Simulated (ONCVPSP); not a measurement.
**Ag: generating and testing an ONCV potential**

Aim: build the potential from the settings below, then test how well it stands in for the atom: other configurations, scattering, ghost states and the plane-wave cutoff that it needs.

The numbers are computed with ONCVPSP 4.0.1.1 (patched build) (PBE, scalar-relativistic, spin-unpolarised reference atom).

### Step 1. The design

Typed settings, in words:

- element: silver (Ag, Z = 47)
- type: optimised norm-conserving Vanderbilt (ONCV)
- frozen core: [Ar] 3d10
- valence charge: 19
- reference configuration: 4s2 4p6 4d10 (charge +1)
- partial waves: 4s: rc 0.90 bohr, ncon 4, nbas 7, qcut 6.3 1/bohr, 2 projectors, debl 3.8 Ha; 4p: rc 1.45 bohr, ncon 3, nbas 8, qcut 11.4 1/bohr, 3 projectors, debl 1.7 Ha; 4d: rc 1.15 bohr, ncon 4, nbas 8, qcut 9.8 1/bohr, 2 projectors, debl 3.3 Ha
- local potential: polynomial inside 0.65 bohr (lpopt 5, dvloc0 0 Ha)
- core correction: not asked for

An earlier all-electron run gives the scale for the radii.

All-electron outer shells of the reference configuration (PBE, scalar-relativistic, ld1.x):

```tsv
shell	level (eV)	outermost node (bohr)	outermost maximum (bohr)
4s	-103.28	0.44	0.82
4p	-66.82	0.44	0.88
4d	-15.64	0.43	1.04
5s	-11.29	1.11	2.37
5p	-6.30	1.24	3.08
```

### Step 2. Generating the potential

The input, Ag.dat:

```
# ATOM AND REFERENCE CONFIGURATION
# atsym  z   nc   nv     iexc    psfile
  Ag 47.00    6    3        4      upf
#
#   n    l    f
    1    0    2.00
    2    0    2.00
    2    1    6.00
    3    0    2.00
    3    1    6.00
    3    2   10.00
    4    0    2.00
    4    1    6.00
    4    2   10.00
#
# PSEUDOPOTENTIAL AND OPTIMIZATION
# lmax
    2
#
#   l,   rc,      ep,       ncon, nbas, qcut
    0    0.90    0.00    4    7    6.30
    1    1.45    0.00    3    8   11.40
    2    1.15    0.00    4    8    9.80
#
# LOCAL POTENTIAL
# lloc, lpopt,  rc(5),   dvloc0
    4    5    0.65    0.00
#
# VANDERBILT-KLEINMAN-BYLANDER PROJECTORs
# l, nproj, debl
    0    2    3.80
    1    3    1.70
    2    2    3.30
#
# MODEL CORE CHARGE
# icmod, fcfact, rcfact
    0    0.00    0.00
#
# LOG DERIVATIVE ANALYSIS
# epsh1, epsh2, depsh
   -5.00    5.00    0.04
#
# OUTPUT GRID
# rlmax, drl
    6.00    0.01
#
# TEST CONFIGURATIONS
# ncnf
    4
# nvcnf
#   n    l    f
    4
    4    0    2.00
    4    1    6.00
    4    2   10.00
    5    0    1.00
#
    3
    4    0    2.00
    4    1    6.00
    4    2    9.00
#
    3
    4    0    2.00
    4    1    6.00
    4    2    8.00
#
    4
    4    0    2.00
    4    1    6.00
    4    2   10.00
    5    0    0.50
#
```

The run is started by

```sh
$ oncvpsp.x < Ag.dat > Ag.out
```

Output in Ag.out (without the consistency checks and plot data):

```text
ONCVPSP  (Optimized Norm-Conservinng Vanderbilt PSeudopotential)
scalar-relativistic version 4.0.1.1, modified

#   n    l    f        energy (Ha)
    1    0    2.00    -9.3117794E+02
    2    0    2.00    -1.3735472E+02
    2    1    6.00    -1.2323165E+02
    3    0    2.00    -2.5424592E+01
    3    1    6.00    -2.0785926E+01
    3    2   10.00    -1.3471876E+01
    4    0    2.00    -3.7953436E+00
    4    1    6.00    -2.4557366E+00
    4    2   10.00    -5.7471253E-01

Reference configufation results
  iterations    26
  all-electron total energy (Ha)   -5.31574974D+03

Begin loop to  construct optimized pseudo wave functions
and semi-local pseudopoentials for all angular momenta

   Wellstate for l =  0  n =  6
     eigenvalue =   0.0047
     asymptotic potential =   0.5047
     half-point radius =  9.1878

Calculating optimized projector #   1

 for l=   0

    Fraction of norm inside rc  0.514928
    Optimizing pswf for qcut=   6.32 a_B^-1,  ecut=  19.94 Ha
    Residual kinetic energy error=  1.10D-01 Ha

    Energy error per electron        Cutoff
         Ha          eV             Ha
         0.01000     0.27211       98.75
         0.00100     0.02721      138.66
         0.00010     0.00272      160.23
         0.00001     0.00027      218.36

Calculating optimized projector #   2

 for l=   0

    Fraction of norm inside rc  0.013286
    Optimizing pswf for qcut=   6.32 a_B^-1,  ecut=  19.94 Ha
    Residual kinetic energy error=  7.05D-03 Ha

    Energy error per electron        Cutoff
         Ha          eV             Ha
         0.01000     0.27211       18.10
         0.00100     0.02721       51.68
         0.00010     0.00272      178.82
         0.00001     0.00027      219.80

WARNING wellstate: negative energy specified for n= 5 l=  1
WARNING scattering state with energy  0.25000000
WARNING will be used for the first projector

   Wellstate for l =  1  n =  6
     eigenvalue =   0.2500
     asymptotic potential =   0.7500
     half-point radius =  6.7234

   Wellstate for l =  1  n =  6
     eigenvalue =   1.9500
     asymptotic potential =   2.4500
     half-point radius =  2.8879

Calculating optimized projector #   1

 for l=   1

    Fraction of norm inside rc  0.889684
    Optimizing pswf for qcut=  11.39 a_B^-1,  ecut=  64.92 Ha
    Residual kinetic energy error=  1.89D-08 Ha

    Energy error per electron        Cutoff
         Ha          eV             Ha
         0.01000     0.27211       20.18
         0.00100     0.02721       36.42
         0.00010     0.00272       44.85
         0.00001     0.00027       51.29

Calculating optimized projector #   2

 for l=   1

    Fraction of norm inside rc  0.025837
    Optimizing pswf for qcut=  11.39 a_B^-1,  ecut=  64.92 Ha
    Residual kinetic energy error=  2.81D-09 Ha

    Energy error per electron        Cutoff
         Ha          eV             Ha
         0.01000     0.27211       10.52
         0.00100     0.02721       21.77
         0.00010     0.00272       37.80
         0.00001     0.00027       46.60

Calculating optimized projector #   3

 for l=   1

    Fraction of norm inside rc  0.067501
    Optimizing pswf for qcut=  11.39 a_B^-1,  ecut=  64.92 Ha
    Residual kinetic energy error=  1.63D-08 Ha

    Energy error per electron        Cutoff
         Ha          eV             Ha
         0.01000     0.27211       13.41
         0.00100     0.02721       33.26
         0.00010     0.00272       43.74
         0.00001     0.00027       51.26

   Wellstate for l =  2  n =  6
     eigenvalue =   2.7253
     asymptotic potential =   3.2253
     half-point radius =  2.9239

Calculating optimized projector #   1

 for l=   2

    Fraction of norm inside rc  0.414939
    Optimizing pswf for qcut=   9.81 a_B^-1,  ecut=  48.12 Ha
    Residual kinetic energy error=  1.34D-05 Ha

    Energy error per electron        Cutoff
         Ha          eV             Ha
         0.01000     0.27211       26.88
         0.00100     0.02721       35.29
         0.00010     0.00272       42.16
         0.00001     0.00027       49.51

Calculating optimized projector #   2

 for l=   2

    Fraction of norm inside rc  0.062728
    Optimizing pswf for qcut=   9.81 a_B^-1,  ecut=  48.12 Ha
    Residual kinetic energy error=  4.85D-05 Ha

    Energy error per electron        Cutoff
         Ha          eV             Ha
         0.01000     0.27211       25.81
         0.00100     0.02721       35.63
         0.00010     0.00272       44.95
         0.00001     0.00027       93.95

Construct Vanderbilt / Kleinmman-Bylander projectors

B matrix Hermiticity error, ll=   0
   1   2   -3.5191E-04

  Orthonormal projector coefficients  4.2918E+01  1.1353E+01

B matrix Hermiticity error, ll=   1
   1   2   -2.4063E-04
   1   3   -5.9216E-04
   2   3   -5.9261E-05

  Orthonormal projector coefficients  2.7898E+01  4.1980E+00  3.4536E-01

B matrix Hermiticity error, ll=   2
   1   2   -3.8144E-04

  Orthonormal projector coefficients  1.3240E+01  1.2769E+00

Pseudoatom total energy -146.444949

Diagnostic tests using Vanderbilt-Kleinman-Bylander pseudopotentials
  1 or more projectors used as specified by nproj input data

   l    rcore       rmatch      e in        delta e   norm test  slope test

   0   0.9020728   0.9294617  -3.7953436  -0.0000522   1.0003374   1.0004692
   0   0.9020728   0.9294617   0.0046564   0.0000583   1.0005557   1.0005557

   1   1.4557273   1.4999263  -2.4557366  -0.0000025   1.0001918   1.0002014
   1   1.4557273   1.4999263   0.2500000   0.0000391   1.0003850   1.0003850
   1   1.4557273   1.4999263   1.9500000   0.0001008   1.0003793   1.0003793

   2   1.1528128   1.1878147  -0.5747125   0.0000164   1.0001164   1.0001470
   2   1.1528128   1.1878147   2.7252875   0.0000179   1.0004883   1.0004883

 Testing for bound ghosts
   n   l    E NL Schr. Eq   E Basis Diag.   E Cutoff

       0                       -6.210149    230.14  WARNING - GHOST(-)
   1   0       -3.795396       -3.793702    230.14

   2   1       -2.455739       -2.455727    187.07

   3   2       -0.574696       -0.554447    258.56

 Testing for highly-localized positive-energy ghosts
       l    <radius>/rc     E Basis Diag.   E Cutoff

       1        0.775681       16.604675    187.07  WARNING - GHOST(+)

Test configuration 0

   n   l     f        eae           eps        diff
   1   0  2.0000 -931.17794105
   2   0  2.0000 -137.35471882
   2   1  6.0000 -123.23165041
   3   0  2.0000  -25.42459222
   3   1  6.0000  -20.78592568
   3   2 10.0000  -13.47187614
   4   0  2.0000   -3.79534359   -3.79539576   -5.22D-05
   4   1  6.0000   -2.45573665   -2.45573917   -2.52D-06
   4   2 10.0000   -0.57471253   -0.57469617    1.64D-05

    Total energies and differences
      AE_ref= -5.31574974D+03  AE_tst= -5.31574974D+03  dif=  0.00D+00
      PS_ref= -1.46444949D+02  PS_tst= -1.46444949D+02  dif=  5.68D-13
      PSP excitation error= -5.68D-13

Test configuration 1

   n   l     f        eae           eps        diff
   1   0  2.0000 -930.87678786
   2   0  2.0000 -137.05765162
   2   1  6.0000 -122.93436299
   3   0  2.0000  -25.12614981
   3   1  6.0000  -20.48749408
   3   2 10.0000  -13.17380009
   4   0  2.0000   -3.49308877   -3.49305651    3.23D-05
   4   1  6.0000   -2.15230783   -2.15230375    4.09D-06
   4   2 10.0000   -0.27354493   -0.27353925    5.68D-06
   5   0  1.0000   -0.16188004   -0.16187259    7.46D-06

    Total energies and differences
      AE_ref= -5.31574974D+03  AE_tst= -5.31603482D+03  dif= -2.85D-01
      PS_ref= -1.46444949D+02  PS_tst= -1.46730074D+02  dif= -2.85D-01
      PSP excitation error=  4.64D-05

Test configuration 2

   n   l     f        eae           eps        diff
   1   0  2.0000 -931.71426486
   2   0  2.0000 -137.89520165
   2   1  6.0000 -123.77184656
   3   0  2.0000  -25.96282433
   3   1  6.0000  -21.32416253
   3   2 10.0000  -14.01061277
   4   0  2.0000   -4.32171691   -4.32158502    1.32D-04
   4   1  6.0000   -2.97584812   -2.97581219    3.59D-05
   4   2  9.0000   -1.06173819   -1.06171813    2.01D-05

    Total energies and differences
      AE_ref= -5.31574974D+03  AE_tst= -5.31493707D+03  dif=  8.13D-01
      PS_ref= -1.46444949D+02  PS_tst= -1.45632223D+02  dif=  8.13D-01
      PSP excitation error= -5.22D-05

Test configuration 3

   n   l     f        eae           eps        diff
   1   0  2.0000 -932.32996728
   2   0  2.0000 -138.51675968
   2   1  6.0000 -124.39310896
   3   0  2.0000  -26.57836582
   3   1  6.0000  -21.93971211
   3   2 10.0000  -14.62717815
   4   0  2.0000   -4.91358089   -4.91306219    5.19D-04
   4   1  6.0000   -3.55868593   -3.55857436    1.12D-04
   4   2  8.0000   -1.60745893   -1.60731211    1.47D-04

    Total energies and differences
      AE_ref= -5.31574974D+03  AE_tst= -5.31360700D+03  dif=  2.14D+00
      PS_ref= -1.46444949D+02  PS_tst= -1.44302073D+02  dif=  2.14D+00
      PSP excitation error= -1.35D-04

Test configuration 4

   n   l     f        eae           eps        diff
   1   0  2.0000 -931.02046394
   2   0  2.0000 -137.19952226
   2   1  6.0000 -123.07633079
   3   0  2.0000  -25.26866644
   3   1  6.0000  -20.63000604
   3   2 10.0000  -13.31615014
   4   0  2.0000   -3.63745703   -3.63746211   -5.08D-06
   4   1  6.0000   -2.29727108   -2.29726838    2.71D-06
   4   2 10.0000   -0.41776100   -0.41774950    1.15D-05
   5   0  0.5000   -0.28352925   -0.28351992    9.33D-06

    Total energies and differences
      AE_ref= -5.31574974D+03  AE_tst= -5.31592395D+03  dif= -1.74D-01
      PS_ref= -1.46444949D+02  PS_tst= -1.46619187D+02  dif= -1.74D-01
      PSP excitation error=  2.81D-05
```

Run time: 6 s. Hardware: 1 thread of Neoverse-N1, shared host.

The projector energies used in the p channel were -2.456, 0.250, 1.950 Ha; the program set a typed value aside.

All-electron and pseudo partial waves u(r) = r·R(r), from the program's wave files:

```
r (bohr)    4s AE   4s PS    4p AE   4p PS
   0.072   0.3868  0.0344   0.4012  0.0161
   0.145   0.1120  0.0940  -0.0465  0.0647
   0.217  -0.5011  0.1818  -0.5141  0.1431
   0.290  -0.6742  0.2875  -0.6054  0.2505
   0.362  -0.4419  0.3998  -0.3956  0.3784
   0.435  -0.0201  0.5300  -0.0433  0.5225
   0.507   0.4092  0.6865   0.3195  0.6687
   0.580   0.7678  0.8680   0.6357  0.8096
   0.652   1.0159  1.0386   0.8707  0.9301
   0.725   1.1630  1.1643   1.0287  1.0245
   0.798   1.2216  1.2210   1.1147  1.0852
   0.870   1.2138  1.2133   1.1424  1.1102
   0.942   1.1609  1.1606   1.1277  1.1026
   1.015   1.0787  1.0783   1.0825  1.0667
   1.088   0.9810  0.9807   1.0177  1.0095
   1.160   0.8791  0.8788   0.9429  0.9393
   1.232   0.7780  0.7778   0.8631  0.8619
   1.305   0.6805  0.6802   0.7815  0.7812
   1.378   0.5902  0.5900   0.7021  0.7020
   1.450   0.5096  0.5095   0.6278  0.6277
   1.522   0.4377  0.4375   0.5586  0.5585
   1.595   0.3734  0.3732   0.4941  0.4940
   1.668   0.3173  0.3171   0.4355  0.4354
   1.740   0.2693  0.2692   0.3833  0.3832
   1.812   0.2280  0.2279   0.3366  0.3365
   1.885   0.1921  0.1920   0.2943  0.2943
```

### Step 3. Transferability, from the output's test configurations

Excitation and ionisation energies from 4s2 4p6 4d10, with the error of the potential.

```csv
valence configuration,charge,ΔE all-electron (eV),error AE − PS (meV)
4s2 4p6 4d10 5s1,0,-7.757,+1.3
4s2 4p6 4d9,+2,22.114,-1.4
4s2 4p6 4d8,+3,58.307,-3.7
4s2 4p6 4d10 5s0.5,+0.5,-4.740,+0.8
```

### Step 4. Logarithmic derivatives

Taken from the files of the generation run. The phase is arctan(r·R′/R) of the radial function R, unwrapped, with energies in Ha. A pole is an energy at which the radial function vanishes at the test radius. The pseudo phase is shifted by a multiple of π to meet the all-electron one at the reference energy. Levels narrower than the energy grid can be missing from the poles. The last column is the largest difference on the grid between −0.5 and +0.5 Ha.

| channel | radius (bohr) | reference (Ha) | poles AE | poles PS | window around the reference with phases within 0.05 rad (Ha) | largest difference near zero (rad) |
| --- | --- | --- | --- | --- | --- | --- |
| s | 0.91 | -3.80 | 4.98 | 4.97 | the whole range | 0.000 |
| p | 1.47 | -2.46 | -1.58 | -1.58 | the whole range | 0.000 |
| d | 1.17 | -0.57 | 3.44 | 3.44 | the whole range | 0.000 |

Phases (rad) along the scan:

```
E (Ha)    s AE    s PS    p AE    p PS
 -4.96  -0.722  -0.722   1.129   1.129
 -4.48  -0.861  -0.861   1.029   1.029
 -4.00  -0.974  -0.974   0.834   0.834
 -3.52  -1.064  -1.064   0.346   0.346
 -3.04  -1.139  -1.139  -0.635  -0.634
 -2.56  -1.200  -1.200  -1.216  -1.216
 -2.08  -1.250  -1.250  -1.446  -1.446
 -1.60  -1.294  -1.294  -1.567  -1.567
 -1.12  -1.331  -1.331  -1.648  -1.648
 -0.64  -1.363  -1.363  -1.713  -1.713
 -0.16  -1.391  -1.391  -1.774  -1.774
  0.32  -1.416  -1.416  -1.840  -1.840
  0.80  -1.438  -1.438  -1.920  -1.920
  1.28  -1.458  -1.458  -2.028  -2.028
  1.76  -1.476  -1.476  -2.191  -2.191
  2.24  -1.493  -1.493  -2.468  -2.468
  2.72  -1.509  -1.509  -2.939  -2.939
  3.20  -1.523  -1.523  -3.523  -3.523
  3.68  -1.537  -1.537  -3.945  -3.945
  4.16  -1.550  -1.550  -4.186  -4.186
  4.64  -1.562  -1.562  -4.328  -4.328
```

### Step 5. Plane-wave cutoff and ghosts

Read off the output, the cutoffs (Ha) at which the residual kinetic energy of the hardest occupied pseudo-wave falls to 1 and 0.1 mHa per electron: 139 Ha and 160 Ha.

The program's own ghost test: GHOST(-) flagged for s at -169.0 eV; GHOST(+) flagged for p at 451.8 eV.

Cutoff (Ha) at which the first wave of each channel reaches a given error (Ha per electron):

```
  error      s     p     d
1.0e-02   98.8  20.2  26.9
3.2e-03  123.5  30.5  31.3
1.0e-03  138.7  36.4  35.3
3.2e-04  150.2  40.8  39.0
1.0e-04  160.2  44.9  42.2
3.2e-05  174.4  48.3  45.7
1.0e-05  218.4  51.3  49.5
```

### Step 6. Outcome

| quantity | value |
| --- | --- |
| cutoffs for 1 and 0.1 mHa per electron, occupied waves | 139 Ha and 160 Ha |
| bound ghosts | s at -168.99 eV |
| GHOST(+) flags | p at 452 eV |
| largest test error (AE − PS) | -3.7 meV, for 4s2 4p6 4d8 |
| largest phase difference near zero energy, channels read | 0.000 rad |
| projector energies reset by the program | p: -2.456, 0.250, 1.950 Ha |

**Reading.** A bound ghost (s) makes it unfit for use: electrons can fall into a state that the atom doesn't have. By total energies transferability is very good: the largest error is 3.7 meV on 58.3 eV, for 4s2 4p6 4d8. Atomic tests can pass in spite of a ghost, since they solve only for the levels asked. By its cutoff, 139 Ha for the looser tolerance, it is very hard. At the looser tolerance the 4s wave is the slowest; 4p needs 36 Ha. Near zero energy the phases of the channels with partial waves agree within 0.001 rad. The program also flags highly localised states, GHOST(+) (p).
